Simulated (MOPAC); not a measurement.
# C2H4SiTe (SMILES C=C1[SiH2][Te]1): PM6-D3H4 (COSMO benzene)

What is the vertical electron affinity of C2H4SiTe at PM6-D3H4 (COSMO benzene)? 

The results are computed with MOPAC 23.2.5.

6 further runs of the same task are left out: 1 that didn't finish, 5 set aside as unsound or not needed.

### 1 The molecule

C2H4SiTe has 8 atoms, charge 0, and is taken as a singlet. As SMILES, `C=C1[SiH2][Te]1`. The shape comes from GFN2-xTB, which is rough for such elements, and wasn't checked as a minimum.

Bond lengths: C1–C2 1.314 Å, C2–Si3 1.835 Å, C2–Te4 2.148 Å, Si3–Te4 2.511 Å, C1–H5 1.080 Å, C1–H6 1.081 Å, Si3–H7 1.452 Å, Si3–H8 1.453 Å. Some angles: C1–C2–Si3 147.1°, C1–C2–Te4 135.2°, Si3–C2–Te4 77.7°, C2–Si3–Te4 56.7°, C2–Te4–Si3 45.6°, C2–C1–H5 122.9°, C2–C1–H6 121.2°, C2–Si3–H7 118.6°, C2–Si3–H8 118.6°, Te4–Si3–H7 117.8°.

### 2 Energy and one-electron properties at PM6-D3H4 (COSMO benzene)

mol.sdf reads:

```

     RDKit          3D

  8  8  0  0  0  0  0  0  0  0999 V2000
   -0.8783    1.2779   -0.3271 C   0  0  0  0  0  0  0  0  0  0  0  0
   -0.2191    0.1417   -0.3330 C   0  0  0  0  0  0  0  0  0  0  0  0
    0.8437   -1.0286    0.5992 Si  0  0  0  0  0  4  0  0  0  0  0  0
    0.1109   -1.4206   -1.7704 Te  0  0  0  0  0  2  0  0  0  0  0  0
   -1.4333    1.6386   -1.1801 H   0  0  0  0  0  0  0  0  0  0  0  0
   -0.8945    1.9122    0.5486 H   0  0  0  0  0  0  0  0  0  0  0  0
    2.2339   -0.6753    0.8275 H   0  0  0  0  0  0  0  0  0  0  0  0
    0.2366   -1.8459    1.6353 H   0  0  0  0  0  0  0  0  0  0  0  0
  2  1  2  0
  3  2  1  0
  4  3  1  0
  4  2  1  0
  5  1  1  0
  6  1  1  0
  7  3  1  0
  8  3  1  0
M  END
$$$$
```

input.mop reads:

```
PM6-D3H4 EPS=2.27 MULLIK ITRY=70 CHARGE=0 SHIFT=100 VECTORS 1SCF AUX(PRECISION=6) T=10M THREADS=1


C  -0.87830 1  1.27790 1 -0.32710 1
C  -0.21910 1  0.14170 1 -0.33300 1
Si  0.84370 1 -1.02860 1  0.59920 1
Te  0.11090 1 -1.42060 1 -1.77040 1
H  -1.43330 1  1.63860 1 -1.18010 1
H  -0.89450 1  1.91220 1  0.54860 1
H   2.23390 1 -0.67530 1  0.82750 1
H   0.23660 1 -1.84590 1  1.63530 1
```

Launch:

```
$ obabel mol.sdf -omop -xk "PM6-D3H4 EPS=2.27 MULLIK ITRY=70 CHARGE=0 SHIFT=100 VECTORS 1SCF AUX(PRECISION=6) T=10M THREADS=1" -O input.mop
$ mopac input.mop
```

input.out:

```text
MOPAC v23.2.5
PM6-D3H4 CALCULATION RESULTS
[...]
           Empirical Formula: C2 H4 Si Te  =     8 atoms
      MOLECULAR POINT GROUP   :   Cs
[...]
     SCF FIELD WAS ACHIEVED
[...]
          FINAL HEAT OF FORMATION =         -4.17566 KCAL/MOL =     -17.47098 KJ/MOL
          VAN DER WAALS AREA      =        138.41 SQUARE ANGSTROMS
          DIELECTRIC ENERGY       =         -0.14693 EV
          COSMO AREA              =        138.41 SQUARE ANGSTROMS
          COSMO VOLUME            =        135.02 CUBIC ANGSTROMS
          IONIZATION POTENTIAL    =          8.093082 EV
          HOMO LUMO ENERGIES (EV) =         -8.093 -0.592
          NO. OF FILLED LEVELS    =         11
          MOLECULAR WEIGHT        =        183.7391         POINT GROUP:  Cs
[...]
                             CARTESIAN COORDINATES
   1    C       -0.878300000     1.277900000    -0.327100000
   2    C       -0.219100000     0.141700000    -0.333000000
   3   Si        0.843700000    -1.028600000     0.599200000
   4   Te        0.110900000    -1.420600000    -1.770400000
   5    H       -1.433300000     1.638600000    -1.180100000
   6    H       -0.894500000     1.912200000     0.548600000
   7    H        2.233900000    -0.675300000     0.827500000
   8    H        0.236600000    -1.845900000     1.635300000
           Empirical Formula: C2 H4 Si Te  =     8 atoms
      MOLECULAR POINT GROUP   :   Cs
[...]
              NET ATOMIC CHARGES AND DIPOLE CONTRIBUTIONS
  ATOM NO.   TYPE          CHARGE      No. of ELECS.   s-Pop       p-Pop       d-Pop
    1          C          -0.140126        4.1401     1.11260     3.02753
    2          C          -0.512619        4.5126     1.12203     3.39058
    3         Si           0.550368        3.4496     1.16218     1.69904     0.58840
    4         Te          -0.229054        6.2291     1.90401     4.32505
    5          H           0.142943        0.8571     0.85706
    6          H           0.136329        0.8637     0.86367
    7          H           0.025114        0.9749     0.97489
    8          H           0.027045        0.9730     0.97295
 DIPOLE           X         Y         Z       TOTAL
 POINT-CHG.     1.969    -0.309     4.433     4.861
 HYBRID        -0.416     0.578    -0.219     0.745
 SUM            1.553     0.268     4.214     4.499
[...]
 * JOB ENDED NORMALLY *
[...]
```

It took 0.04 s on 1 thread of Arm Neoverse N1, shared host.

Atomic charges (e):

| atom | program's own | Mulliken |
| --- | --- | --- |
| C1 | -0.140 | -0.214 |
| C2 | -0.513 | -0.658 |
| Si3 | +0.550 | +0.889 |
| Te4 | -0.229 | -0.447 |
| H5 | +0.143 | +0.188 |
| H6 | +0.136 | +0.178 |
| H7 | +0.025 | +0.030 |
| H8 | +0.027 | +0.033 |

### 3 The doublet anion

mol.sdf is that of step 2.

run.mop reads:

```
PM6-D3H4 EPS=2.27 DOUBLET VECTORS ITRY=70 RHF CHARGE=-1 MULLIK SHIFT=100 1SCF THREADS=1 AUX(PRECISION=6)


C  -0.87830 1  1.27790 1 -0.32710 1
C  -0.21910 1  0.14170 1 -0.33300 1
Si  0.84370 1 -1.02860 1  0.59920 1
Te  0.11090 1 -1.42060 1 -1.77040 1
H  -1.43330 1  1.63860 1 -1.18010 1
H  -0.89450 1  1.91220 1  0.54860 1
H   2.23390 1 -0.67530 1  0.82750 1
H   0.23660 1 -1.84590 1  1.63530 1
```

Launch:

```
$ obabel mol.sdf -omop -xk "PM6-D3H4 EPS=2.27 DOUBLET VECTORS ITRY=70 RHF CHARGE=-1 MULLIK SHIFT=100 1SCF THREADS=1 AUX(PRECISION=6)" -O run.mop
$ mopac run.mop
```

run.out:

```text
MOPAC v23.2.5
PM6-D3H4 CALCULATION RESULTS
[...]
           Empirical Formula: C2 H4 Si Te  =     8 atoms
      MOLECULAR POINT GROUP   :   Cs
[...]
     SCF FIELD WAS ACHIEVED
[...]
          FINAL HEAT OF FORMATION =        -49.15279 KCAL/MOL =    -205.65529 KJ/MOL
          VAN DER WAALS AREA      =        138.41 SQUARE ANGSTROMS
          DIELECTRIC ENERGY       =         -1.23442 EV
          COSMO AREA              =        138.41 SQUARE ANGSTROMS
          COSMO VOLUME            =        135.02 CUBIC ANGSTROMS
          IONIZATION POTENTIAL    =          3.335914 EV          STATE:   1 DOUBLET A'
          HOMO (SOMO) LUMO (EV)   =       -5.922 ( -0.652)  2.062
          NO. OF FILLED LEVELS    =         11
          AND NO. OF OPEN LEVELS  =          1
          MOLECULAR WEIGHT        =        183.7391         POINT GROUP:  Cs
[...]
                             CARTESIAN COORDINATES
   1    C       -0.878300000     1.277900000    -0.327100000
   2    C       -0.219100000     0.141700000    -0.333000000
   3   Si        0.843700000    -1.028600000     0.599200000
   4   Te        0.110900000    -1.420600000    -1.770400000
   5    H       -1.433300000     1.638600000    -1.180100000
   6    H       -0.894500000     1.912200000     0.548600000
   7    H        2.233900000    -0.675300000     0.827500000
   8    H        0.236600000    -1.845900000     1.635300000
           Empirical Formula: C2 H4 Si Te  =     8 atoms
      MOLECULAR POINT GROUP   :   Cs
[...]
              NET ATOMIC CHARGES AND DIPOLE CONTRIBUTIONS
  ATOM NO.   TYPE          CHARGE      No. of ELECS.   s-Pop       p-Pop       d-Pop
    1          C          -0.187929        4.1879     1.10602     3.08191
    2          C          -0.472491        4.4725     1.10992     3.36257
    3         Si          -0.319175        4.3192     1.23455     2.47159     0.61304
    4         Te          -0.473426        6.4734     1.90418     4.56924
    5          H           0.126354        0.8736     0.87365
    6          H           0.126028        0.8740     0.87397
    7          H           0.099951        0.9000     0.90005
    8          H           0.100689        0.8993     0.89931
 DIPOLE           X         Y         Z       TOTAL
 POINT-CHG.     0.169    -0.754    -0.662     1.017
 HYBRID        -1.363     1.501    -1.226     2.369
 SUM           -1.194     0.748    -1.889     2.356
[...]
 * JOB ENDED NORMALLY *
[...]
```

Wall time 0.06 s (1 thread of Arm Neoverse N1, shared host).

Atomic charges (e):

| atom | program's own | Mulliken |
| --- | --- | --- |
| C1 | -0.188 | -0.259 |
| C2 | -0.472 | -0.604 |
| Si3 | -0.319 | -0.066 |
| Te4 | -0.473 | -0.684 |
| H5 | +0.126 | +0.168 |
| H6 | +0.126 | +0.165 |
| H7 | +0.100 | +0.139 |
| H8 | +0.101 | +0.141 |

### 4 Outcome

At PM6-D3H4 (COSMO benzene):

```
                                         quantity           value
                  singlet C2H4SiTe: dipole moment          4.50 D
                    singlet C2H4SiTe: HOMO energy        -8.09 eV
                    singlet C2H4SiTe: LUMO energy        -0.59 eV
                  singlet C2H4SiTe: HOMO–LUMO gap         7.50 eV
              singlet C2H4SiTe: heat of formation   -4.2 kcal/mol
                 doublet anion: heat of formation  -49.2 kcal/mol
vertical electron affinity (to the doublet anion)        1.950 eV
```

At fixed nuclei the extra electron is bound by 1.95 eV (45 kcal/mol). A minimal valence basis can't be trusted even for the sign of an electron affinity. Mulliken charges (singlet C2H4SiTe) run from -0.66 on C2 to +0.89 on Si3. Mulliken charges (doublet anion) run from -0.68 on Te4 to +0.17 on H5.
